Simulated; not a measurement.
# CsI: the cost of one run

Program: an electronic-structure code. Level of theory: DFT LDA, scalar-relativistic, plane waves, PAW. These are calculated values, not measurements.

3 further runs of the same task are left out: 3 set aside as unsound or not needed.

## 1. The starting structure

It takes space group Fm-3m (No. 225, cubic). Conventional cell: a = 7.458 Å, b = 7.458 Å, c = 7.458 Å, α = 90.00°, β = 90.00°, γ = 90.00°. Cs (site symmetry m-3m) has 6 I at 3.73 Å as nearest neighbours. Around I (site symmetry m-3m) lie 6 Cs at 3.73 Å.

Coordinates:

```
CELL_PARAMETERS angstrom
0.00000 3.72909 3.72909
3.72909 0.00000 3.72909
3.72909 3.72909 0.00000
ATOMIC_POSITIONS crystal
Cs 0.00000 0.00000 0.00000
I 0.50000 0.50000 0.50000
```

It goes back to an entry of the Materials Project, which need not be the stable form.

It is the result of an earlier relaxation at this level (volume 51.86 Å³/atom; gap on the mesh: 3.83 eV).

## 2. The cell under 40 GPa

At a set pressure the run lowers the enthalpy E + PV, so the energy alone may rise along the way.

Contents of input.yaml:

```yaml
crystal:
  lattice:
    - [0.0, 3.7290861359, 3.7290861359]
    - [3.7290861359, 0.0, 3.7290861359]
    - [3.7290861359, 3.7290861359, 0.0]
  atoms:
    - { symbol: Cs, position: [0.0, 0.0, 0.0] }
    - { symbol: I, position: [0.5, 0.5, 0.5] }
basis:
  ecutwfc: 420
kpoints:
  mp_grid: { grid: [6, 6, 6] }
hamiltonian:
  xc: lda
scf:
  occupations: { method: fixed }
output:
  forces: true
  stress: true
  eigenvalues: true
relax:
  adjacent_minimum: "off"
  f_tol: 0.001
  max_steps: 60
  cell: { stress_tol: 0.02, p_target: 40.0 }
```

What time and memory should one allow on 1 thread of an x86-64 CPU, shared host?

About 17 s, with a peak of 0.49 GiB.
